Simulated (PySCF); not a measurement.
# Ways to converge the SCF of GaCl, part 2 of 4

PySCF 2.14.0; each run moves one setting of the base script, with the edits that it forces. Earlier steps stand in the parts before.

### 4 DIIS space 2

Variant 2 changes DIIS space: default → 2.

input.py reads:

```python
from pyscf import gto, scf, mcscf, mrpt

mol = gto.M(
    atom='Ga 0 0 0; Cl 0 0 2.175',
    basis='sbkjc',
    ecp={'Ga': 'sbkjc', 'Cl': 'sbkjc'},
    charge=0,
    spin=0,
    verbose=4,
)
mf = scf.RHF(mol)
mf.diis_space = 2
mf.kernel()
mc = mcscf.CASSCF(mf, 2, 2)
mc.kernel()
mc.analyze()
mrpt.NEVPT(mc).kernel()
mf.dip_moment()
print('orbital energies (hartree):', mf.mo_energy[..., max(0, mol.nelec[1]-3):mol.nelec[0]+3].round(4))
```

Launch:

```
$ OMP_NUM_THREADS=1 python input.py
```

Log:

```text
PySCF version 2.14.0

[INPUT] verbose = 4
[INPUT] num. atoms = 2
[INPUT] num. electrons = 28
[INPUT] charge = 0
[INPUT] spin (= nelec alpha-beta = 2S) = 0
[INPUT] symmetry False subgroup None
[INPUT] Mole.unit = angstrom
[INPUT] Symbol           X                Y                Z      unit          X                Y                Z       unit  Magmom
[INPUT]  1 Ga     0.000000000000   0.000000000000   0.000000000000 AA    0.000000000000   0.000000000000   0.000000000000 Bohr   0.0
[INPUT]  2 Cl     0.000000000000   0.000000000000   2.175000000000 AA    0.000000000000   0.000000000000   4.110154320929 Bohr   0.0

nuclear repulsion = 35.7650804621793
number of shells = 15
number of NR pGTOs = 78
number of NR cGTOs = 39
basis = sbkjc
ecp = {'Ga': 'sbkjc', 'Cl': 'sbkjc'}

******** <class 'pyscf.scf.hf.RHF'> ********
method = RHF
initial guess = minao
damping factor = 0
level_shift factor = 0
DIIS = <class 'pyscf.scf.diis.CDIIS'>
diis_start_cycle = 1
diis_space = 2
diis_damp = 0
SCF conv_tol = 1e-09
SCF conv_tol_grad = None
SCF max_cycles = 50
direct_scf = True
direct_scf_tol = 1e-13
Set gradient conv threshold to 3.16228e-05
Initial guess from minao.
init E= -262.075090435831
  HOMO = 0.308164750159962  LUMO = 0.314117465157142  gap/eV = 0.16198
cycle= 1 E= -240.919509016346  delta_E= 21.2  |g|= 14.7  |ddm|= 9.56
  HOMO = -1.51398266991366  LUMO = -1.37335728177481  gap/eV = 3.82661
cycle= 2 E= -237.226417371991  delta_E= 3.69  |g|= 14.3  |ddm|= 13.8
  HOMO = -0.403776025849997  LUMO = -0.0535607881199067  gap/eV = 9.52984
cycle= 3 E= -270.582567576166  delta_E= -33.4  |g|= 3.24  |ddm|= 9.62
  HOMO = -0.0753800493433848  LUMO = 0.0742412236193436  gap/eV = 4.07140
cycle= 4 E= -267.590837947984  delta_E= 2.99  |g|= 2.82  |ddm|=  4.4
  HOMO = -0.225475165260275  LUMO = 0.0650959691567327  gap/eV = 7.90684
cycle= 5 E= -271.458706350086  delta_E= -3.87  |g|= 1.26  |ddm|= 4.31
  HOMO = -0.315376006885693  LUMO = 0.0168983834608149  gap/eV = 9.04165
cycle= 6 E= -271.854726872094  delta_E= -0.396  |g|= 0.771  |ddm|= 1.95
  HOMO = -0.310316158111859  LUMO = 0.0245023481471044  gap/eV = 9.11088
cycle= 7 E= -271.896700713931  delta_E= -0.042  |g|= 0.194  |ddm|= 0.598
  HOMO = -0.35704399192048  LUMO = 0.0414985484011118  gap/eV = 10.84489
cycle= 8 E= -271.907886314214  delta_E= -0.0112  |g|= 0.0584  |ddm|= 0.253
  HOMO = -0.355038545210627  LUMO = 0.0392473454088321  gap/eV = 10.72907
cycle= 9 E= -271.908861745904  delta_E= -0.000975  |g|= 0.038  |ddm|= 0.103
  HOMO = -0.354566861592037  LUMO = 0.0401982340504401  gap/eV = 10.74211
cycle= 10 E= -271.909020876023  delta_E= -0.000159  |g|= 0.00983  |ddm|= 0.0217
  HOMO = -0.355123215226368  LUMO = 0.0405439563785129  gap/eV = 10.76665
cycle= 11 E= -271.909053716633  delta_E= -3.28e-05  |g|= 0.00286  |ddm|= 0.0146
  HOMO = -0.354911391839595  LUMO = 0.0404919515621572  gap/eV = 10.75947
cycle= 12 E= -271.909060057402  delta_E= -6.34e-06  |g|= 0.00113  |ddm|= 0.00769
  HOMO = -0.354907464892157  LUMO = 0.0405561349513203  gap/eV = 10.76111
cycle= 13 E= -271.909061372822  delta_E= -1.32e-06  |g|= 0.000455  |ddm|= 0.00338
  HOMO = -0.35485045530245  LUMO = 0.0405424296603698  gap/eV = 10.75919
cycle= 14 E= -271.909061558271  delta_E= -1.85e-07  |g|= 0.000165  |ddm|= 0.00137
  HOMO = -0.354849894166755  LUMO = 0.0405544099911703  gap/eV = 10.75950
cycle= 15 E= -271.909061580063  delta_E= -2.18e-08  |g|= 7.94e-05  |ddm|= 0.00035
  HOMO = -0.354842852789798  LUMO = 0.0405519179291142  gap/eV = 10.75924
cycle= 16 E= -271.909061584232  delta_E= -4.17e-09  |g|= 4.03e-05  |ddm|= 0.000155
  HOMO = -0.354840197354624  LUMO = 0.0405534731997062  gap/eV = 10.75921
cycle= 17 E= -271.909061585292  delta_E= -1.06e-09  |g|= 2.31e-05  |ddm|= 7.11e-05
  HOMO = -0.354839360250902  LUMO = 0.040553374588215  gap/eV = 10.75918
cycle= 18 E= -271.909061585557  delta_E= -2.65e-10  |g|= 1.1e-05  |ddm|= 3.34e-05
  HOMO = -0.354838295707506  LUMO = 0.0405536659077636  gap/eV = 10.75916
Extra cycle  E= -271.909061585648  delta_E= -9.08e-11  |g|= 6.72e-06  |ddm|= 2.24e-05
converged SCF energy = -271.909061585648

******** <class 'pyscf.mcscf.mc1step.CASSCF'> ********
CAS (1e+1e, 2o), ncore = 13, nvir = 24
max_cycle_macro = 50
max_cycle_micro = 4
conv_tol = 1e-07
conv_tol_grad = None
orbital rotation max_stepsize = 0.02
orbital rotation threshold for CI restart = 0.01
augmented hessian ah_max_cycle = 30
augmented hessian ah_conv_tol = 1e-12
augmented hessian ah_linear dependence = 1e-14
augmented hessian ah_level shift = 1e-08
augmented hessian ah_start_tol = 2.5
augmented hessian ah_start_cycle = 3
augmented hessian ah_grad_trust_region = 3
kf_trust_region = 3
kf_interval = 4
ci_response_space = 4
ci_grad_trust_region = 3
with_dep4 0
natorb = False
canonicalization = True
sorting_mo_energy = False
ao2mo_level = 2
internal_rotation = False
******** <class 'pyscf.fci.direct_spin1.FCISolver'> ********
max. cycles = 50
conv_tol = 1e-08
davidson only = False
linear dependence = 1e-12
level shift = 0.001
max iter space = 12
nroots = 1
pspace_size = 400
spin = None
CASCI E = -271.912502422429  S^2 = 0.0000000
Set conv_tol_grad to 0.000316228
macro iter   1 ( 21 JK    4 micro), CASSCF E = -271.919177349259  dE = -6.67492683e-03  S^2 = 0.0000000
               |grad[o]|=0.011  |grad[c]|=0.0155  |ddm|=0.0288  |maxRot[o]|=0.216
macro iter   2 ( 21 JK    4 micro), CASSCF E = -271.921893267315  dE = -2.71591806e-03  S^2 = 0.0000000
               |grad[o]|=0.0139  |grad[c]|=0.00337  |ddm|=0.00506  |maxRot[o]|=0.138
macro iter   3 ( 21 JK    4 micro), CASSCF E = -271.922839191417  dE = -9.45924102e-04  S^2 = 0.0000000
               |grad[o]|=0.0079  |grad[c]|=0.00372  |ddm|=0.000643  |maxRot[o]|=0.0969
macro iter   4 ( 20 JK    4 micro), CASSCF E = -271.923106031194  dE = -2.66839777e-04  S^2 = 0.0000000
               |grad[o]|=0.00397  |grad[c]|=0.00153  |ddm|=0.000995  |maxRot[o]|=0.0633
macro iter   5 ( 11 JK    3 micro), CASSCF E = -271.923138791666  dE = -3.27604714e-05  S^2 = 0.0000000
               |grad[o]|=0.0015  |grad[c]|=0.000352  |ddm|=0.000807  |maxRot[o]|=0.0354
macro iter   6 (  6 JK    2 micro), CASSCF E = -271.923139267175  dE = -4.75508728e-07  S^2 = 0.0000000
               |grad[o]|=0.000225  |grad[c]|=1.1e-05  |ddm|=9.86e-05  |maxRot[o]|=0.00359
macro iter   7 (  1 JK    1 micro), CASSCF E = -271.923139267175  dE =  0.00000000e+00  S^2 = 0.0000000
               |grad[o]|=2.72e-05  |grad[c]|=2.2e-14  |ddm|=    0  |maxRot[o]|=    0
1-step CASSCF converged in   7 macro (101 JK  22 micro) steps
CASSCF canonicalization
Density matrix diagonal elements [1.94991997 0.05008003]
CASSCF energy = -271.923139267175
CASCI E = -271.923139267175  E(CI) = -1.20862137343920  S^2 = 0.0000000
Natural occ [1.94991997 0.05008003]
Natural orbital (expansion on meta-Lowdin AOs) in CAS space
               #1        #2
0 Ga 3s         -0.06507   0.00000
0 Ga 4s          0.88151   0.00000
0 Ga 5s          0.25958  -0.00000
0 Ga 6s          0.03581  -0.00000
0 Ga 3px        -0.00000  -0.06429
0 Ga 3py        -0.00000  -0.06053
0 Ga 3pz         0.02460   0.00000
0 Ga 4px         0.00000   0.54887
0 Ga 4py        -0.00000   0.51669
0 Ga 4pz        -0.30429   0.00000
0 Ga 5px        -0.00000   0.39122
0 Ga 5py         0.00000   0.36833
0 Ga 5pz        -0.10617  -0.00000
0 Ga 6px         0.00000   0.15630
0 Ga 6py        -0.00000   0.14716
0 Ga 6pz        -0.04208  -0.00000
0 Ga 3dxy        0.08171  -0.00000
0 Ga 3dyz        0.00000   0.03286
0 Ga 3dz^2      -0.02640  -0.00000
0 Ga 3dxz       -0.00000   0.03491
0 Ga 3dx2-y2     0.00490  -0.00000
0 Ga 4dxy        0.02850  -0.00000
0 Ga 4dyz        0.00000  -0.01475
0 Ga 4dz^2      -0.01523   0.00000
0 Ga 4dxz       -0.00000  -0.01566
0 Ga 4dx2-y2     0.00171   0.00000
0 Ga 5dxy        0.02908   0.00000
0 Ga 5dyz        0.00000  -0.10961
0 Ga 5dz^2      -0.02668  -0.00000
0 Ga 5dxz       -0.00000  -0.11644
0 Ga 5dx2-y2     0.00175   0.00000
1 Cl 3s         -0.09049  -0.00000
1 Cl 4s         -0.03593   0.00000
1 Cl 3px         0.00000  -0.14410
1 Cl 3py         0.00000  -0.13566
1 Cl 3pz         0.14544  -0.00000
1 Cl 4px        -0.00000  -0.10719
1 Cl 4py         0.00000  -0.10091
1 Cl 4pz         0.05626   0.00000
<mo_coeff-mcscf|mo_coeff-hf>  1      1        0.99999832
<mo_coeff-mcscf|mo_coeff-hf>  2      2       -0.56065437
<mo_coeff-mcscf|mo_coeff-hf>  2      3        0.82804991
<mo_coeff-mcscf|mo_coeff-hf>  3      2        0.82804976
<mo_coeff-mcscf|mo_coeff-hf>  3      3        0.56065427
<mo_coeff-mcscf|mo_coeff-hf>  4      4        0.99999993
<mo_coeff-mcscf|mo_coeff-hf>  5      5        0.95451182
<mo_coeff-mcscf|mo_coeff-hf>  6      6        0.95784803
<mo_coeff-mcscf|mo_coeff-hf>  7      8       -0.46050062
<mo_coeff-mcscf|mo_coeff-hf>  7      9        0.88765932
<mo_coeff-mcscf|mo_coeff-hf>  8      8        0.88765837
<mo_coeff-mcscf|mo_coeff-hf>  8      9        0.46050012
<mo_coeff-mcscf|mo_coeff-hf>  9      7        0.90987290
<mo_coeff-mcscf|mo_coeff-hf>  10     10       0.99816206
<mo_coeff-mcscf|mo_coeff-hf>  11     11       0.88762617
<mo_coeff-mcscf|mo_coeff-hf>  11     14       0.46035318
<mo_coeff-mcscf|mo_coeff-hf>  12     12       0.59633557
<mo_coeff-mcscf|mo_coeff-hf>  12     13       0.80271505
<mo_coeff-mcscf|mo_coeff-hf>  13     12       0.80272780
<mo_coeff-mcscf|mo_coeff-hf>  13     13      -0.59634504
<mo_coeff-mcscf|mo_coeff-hf>  14     11      -0.45602784
<mo_coeff-mcscf|mo_coeff-hf>  14     14       0.88266874
<mo_coeff-mcscf|mo_coeff-hf>  15     15       0.88791768
<mo_coeff-mcscf|mo_coeff-hf>  16     16       0.99987444
<mo_coeff-mcscf|mo_coeff-hf>  17     17       0.99997810
<mo_coeff-mcscf|mo_coeff-hf>  18     15      -0.43677366
<mo_coeff-mcscf|mo_coeff-hf>  18     19       0.59027210
<mo_coeff-mcscf|mo_coeff-hf>  18     20       0.67783970
<mo_coeff-mcscf|mo_coeff-hf>  19     18       0.99990248
<mo_coeff-mcscf|mo_coeff-hf>  20     19       0.75413687
<mo_coeff-mcscf|mo_coeff-hf>  20     20      -0.65671289
<mo_coeff-mcscf|mo_coeff-hf>  21     21       0.99990107
<mo_coeff-mcscf|mo_coeff-hf>  22     22       0.99999765
<mo_coeff-mcscf|mo_coeff-hf>  23     23       0.99786452
<mo_coeff-mcscf|mo_coeff-hf>  24     24       0.99822714
<mo_coeff-mcscf|mo_coeff-hf>  25     26       0.99338325
<mo_coeff-mcscf|mo_coeff-hf>  26     25       0.99343132
<mo_coeff-mcscf|mo_coeff-hf>  27     27       0.80076882
<mo_coeff-mcscf|mo_coeff-hf>  27     28       0.57252498
<mo_coeff-mcscf|mo_coeff-hf>  28     27      -0.58160578
<mo_coeff-mcscf|mo_coeff-hf>  28     28       0.81346983
<mo_coeff-mcscf|mo_coeff-hf>  29     29       0.99998712
<mo_coeff-mcscf|mo_coeff-hf>  30     30       0.77813416
<mo_coeff-mcscf|mo_coeff-hf>  30     31       0.62747600
<mo_coeff-mcscf|mo_coeff-hf>  31     30      -0.62772053
<mo_coeff-mcscf|mo_coeff-hf>  31     31       0.77843850
<mo_coeff-mcscf|mo_coeff-hf>  32     32       0.99999966
<mo_coeff-mcscf|mo_coeff-hf>  33     34       0.99424281
<mo_coeff-mcscf|mo_coeff-hf>  34     33       0.99417444
<mo_coeff-mcscf|mo_coeff-hf>  35     35      -0.59955608
<mo_coeff-mcscf|mo_coeff-hf>  35     36       0.80033249
<mo_coeff-mcscf|mo_coeff-hf>  36     35       0.80033241
<mo_coeff-mcscf|mo_coeff-hf>  36     36       0.59955601
<mo_coeff-mcscf|mo_coeff-hf>  37     37       0.99993097
<mo_coeff-mcscf|mo_coeff-hf>  38     38       0.99999991
<mo_coeff-mcscf|mo_coeff-hf>  39     39       1.00000000
** Largest CI components **
  [alpha occ-orbitals] [beta occ-orbitals]            CI coefficient
  [0]                  [0]                            -0.987400619745
  [1]                  [1]                             0.158240374519
 ** Mulliken pop on meta-lowdin orthogonal AOs  **
 ** Mulliken pop  **
pop of  0 Ga 3s           1.97377
pop of  0 Ga 4s           1.71774
pop of  0 Ga 5s           0.15547
pop of  0 Ga 6s           0.02844
pop of  0 Ga 3px          1.94975
pop of  0 Ga 3py          1.94970
pop of  0 Ga 3pz          1.95371
pop of  0 Ga 4px          0.17354
pop of  0 Ga 4py          0.17220
pop of  0 Ga 4pz          0.51111
pop of  0 Ga 5px          0.01450
pop of  0 Ga 5py          0.01365
pop of  0 Ga 5pz          0.07655
pop of  0 Ga 6px          0.04479
pop of  0 Ga 6py          0.04466
pop of  0 Ga 6pz          0.05266
pop of  0 Ga 3dxy         1.72156
pop of  0 Ga 3dyz         1.72407
pop of  0 Ga 3dz^2        1.72656
pop of  0 Ga 3dxz         1.72410
pop of  0 Ga 3dx2-y2      1.72252
pop of  0 Ga 4dxy         0.17942
pop of  0 Ga 4dyz         0.17873
pop of  0 Ga 4dz^2        0.17743
pop of  0 Ga 4dxz         0.17872
pop of  0 Ga 4dx2-y2      0.17931
pop of  0 Ga 5dxy         0.09878
pop of  0 Ga 5dyz         0.10367
pop of  0 Ga 5dz^2        0.09762
pop of  0 Ga 5dxz         0.10373
pop of  0 Ga 5dx2-y2      0.09816
pop of  1 Cl 3s           1.72597
pop of  1 Cl 4s           0.03039
pop of  1 Cl 3px          1.70252
pop of  1 Cl 3py          1.70204
pop of  1 Cl 3pz          1.62569
pop of  1 Cl 4px          0.13490
pop of  1 Cl 4py          0.13481
pop of  1 Cl 4pz          0.09705
 ** Mulliken atomic charges  **
charge of    0Ga =      0.15337
charge of    1Cl =     -0.15337
Mulliken spin population analysis on meta-Lowdin AOs:
 ** Mulliken pop on meta-lowdin orthogonal AOs  **
 ** Mulliken pop  **
pop of  0 Ga 3s           0.00000
pop of  0 Ga 4s          -0.00000
pop of  0 Ga 5s           0.00000
pop of  0 Ga 6s          -0.00000
pop of  0 Ga 3px          0.00000
pop of  0 Ga 3py          0.00000
pop of  0 Ga 3pz          0.00000
pop of  0 Ga 4px          0.00000
pop of  0 Ga 4py         -0.00000
pop of  0 Ga 4pz         -0.00000
pop of  0 Ga 5px         -0.00000
pop of  0 Ga 5py          0.00000
pop of  0 Ga 5pz          0.00000
pop of  0 Ga 6px          0.00000
pop of  0 Ga 6py         -0.00000
pop of  0 Ga 6pz         -0.00000
pop of  0 Ga 3dxy         0.00000
pop of  0 Ga 3dyz         0.00000
pop of  0 Ga 3dz^2        0.00000
pop of  0 Ga 3dxz         0.00000
pop of  0 Ga 3dx2-y2      0.00000
pop of  0 Ga 4dxy         0.00000
pop of  0 Ga 4dyz         0.00000
pop of  0 Ga 4dz^2       -0.00000
pop of  0 Ga 4dxz         0.00000
pop of  0 Ga 4dx2-y2      0.00000
pop of  0 Ga 5dxy         0.00000
pop of  0 Ga 5dyz         0.00000
pop of  0 Ga 5dz^2        0.00000
pop of  0 Ga 5dxz         0.00000
pop of  0 Ga 5dx2-y2     -0.00000
pop of  1 Cl 3s           0.00000
pop of  1 Cl 4s          -0.00000
pop of  1 Cl 3px         -0.00000
pop of  1 Cl 3py          0.00000
pop of  1 Cl 3pz         -0.00000
pop of  1 Cl 4px          0.00000
pop of  1 Cl 4py         -0.00000
pop of  1 Cl 4pz          0.00000
 ** Mulliken atomic charges  **
charge of    0Ga =     21.00000
charge of    1Cl =      7.00000
spop of 0 Ga 3s         0.00000
spop of 0 Ga 4s        -0.00000
spop of 0 Ga 5s         0.00000
spop of 0 Ga 6s        -0.00000
spop of 0 Ga 3px        0.00000
spop of 0 Ga 3py        0.00000
spop of 0 Ga 3pz        0.00000
spop of 0 Ga 4px        0.00000
spop of 0 Ga 4py       -0.00000
spop of 0 Ga 4pz       -0.00000
spop of 0 Ga 5px       -0.00000
spop of 0 Ga 5py        0.00000
spop of 0 Ga 5pz        0.00000
spop of 0 Ga 6px        0.00000
spop of 0 Ga 6py       -0.00000
spop of 0 Ga 6pz       -0.00000
spop of 0 Ga 3dxy       0.00000
spop of 0 Ga 3dyz       0.00000
spop of 0 Ga 3dz^2      0.00000
spop of 0 Ga 3dxz       0.00000
spop of 0 Ga 3dx2-y2    0.00000
spop of 0 Ga 4dxy       0.00000
spop of 0 Ga 4dyz       0.00000
spop of 0 Ga 4dz^2     -0.00000
spop of 0 Ga 4dxz       0.00000
spop of 0 Ga 4dx2-y2    0.00000
spop of 0 Ga 5dxy       0.00000
spop of 0 Ga 5dyz       0.00000
spop of 0 Ga 5dz^2      0.00000
spop of 0 Ga 5dxz       0.00000
spop of 0 Ga 5dx2-y2   -0.00000
spop of 1 Cl 3s         0.00000
spop of 1 Cl 4s        -0.00000
spop of 1 Cl 3px       -0.00000
spop of 1 Cl 3py        0.00000
spop of 1 Cl 3pz       -0.00000
spop of 1 Cl 4px        0.00000
spop of 1 Cl 4py       -0.00000
spop of 1 Cl 4pz        0.00000
Mulliken atomic spins:
spin of  0Ga =      0.00000
spin of  1Cl =      0.00000

******** <class 'pyscf.mrpt.nevpt2.NEVPT'> ********
NEVPT2 (1e+1e, 2o), ncore = 13, nvir = 24
root = 0
Natural occ [1.94991997 0.05008003]
Natural orbital (expansion on meta-Lowdin AOs) in CAS space
               #1        #2
0 Ga 3s         -0.06507   0.00000
0 Ga 4s          0.88151   0.00000
0 Ga 5s          0.25958  -0.00000
0 Ga 6s          0.03581  -0.00000
0 Ga 3px        -0.00000  -0.06429
0 Ga 3py        -0.00000  -0.06053
0 Ga 3pz         0.02460   0.00000
0 Ga 4px         0.00000   0.54887
0 Ga 4py        -0.00000   0.51669
0 Ga 4pz        -0.30429   0.00000
0 Ga 5px        -0.00000   0.39122
0 Ga 5py         0.00000   0.36833
0 Ga 5pz        -0.10617  -0.00000
0 Ga 6px         0.00000   0.15630
0 Ga 6py        -0.00000   0.14716
0 Ga 6pz        -0.04208  -0.00000
0 Ga 3dxy        0.08171  -0.00000
0 Ga 3dyz        0.00000   0.03286
0 Ga 3dz^2      -0.02640  -0.00000
0 Ga 3dxz       -0.00000   0.03491
0 Ga 3dx2-y2     0.00490  -0.00000
0 Ga 4dxy        0.02850  -0.00000
0 Ga 4dyz        0.00000  -0.01475
0 Ga 4dz^2      -0.01523   0.00000
0 Ga 4dxz       -0.00000  -0.01566
0 Ga 4dx2-y2     0.00171   0.00000
0 Ga 5dxy        0.02908   0.00000
0 Ga 5dyz        0.00000  -0.10961
0 Ga 5dz^2      -0.02668  -0.00000
0 Ga 5dxz       -0.00000  -0.11644
0 Ga 5dx2-y2     0.00175   0.00000
1 Cl 3s         -0.09049  -0.00000
1 Cl 4s         -0.03593   0.00000
1 Cl 3px         0.00000  -0.14410
1 Cl 3py         0.00000  -0.13566
1 Cl 3pz         0.14544  -0.00000
1 Cl 4px        -0.00000  -0.10719
1 Cl 4py         0.00000  -0.10091
1 Cl 4pz         0.05626   0.00000
<CAS-nat-orb|mo-hf>  14     11      -0.45602784
<CAS-nat-orb|mo-hf>  14     14       0.88266874
<CAS-nat-orb|mo-hf>  15     15       0.88791768
Sr    (-1)',   E = -0.00000000012657
Si    (+1)',   E = -0.00000000020247
Sijrs (0)  ,   E = -0.36141580173632
Sijr  (+1) ,   E = -0.01390094570837
Srsi  (-1) ,   E = -0.01581962657529
Srs   (-2) ,   E = -0.00872789276536
Sij   (+2) ,   E = -0.00026358516692
Sir   (0)' ,   E = -0.00395382616122
Nevpt2 Energy = -0.404081678442516
Dipole moment(X, Y, Z, Debye): -0.00000, -0.00000, -3.08521
orbital energies (hartree): [-0.4442 -0.4442 -0.3548  0.0406  0.0406  0.132 ]
```

Wall time 1.8 s (1 thread of Intel Xeon 6975P-C, shared host).

This run: E(SCF) = -271.909062 Eh (no change), 18 cycles, E(CAS) − E(SCF) = -0.01408 Eh, NEVPT2 = -0.40408 Eh, μ = 3.09 D (of the SCF density).

Natural occupations of the active orbitals: 1.95, 0.05. All lie within 0.1 of a whole number.

[end of part 2 of 4]
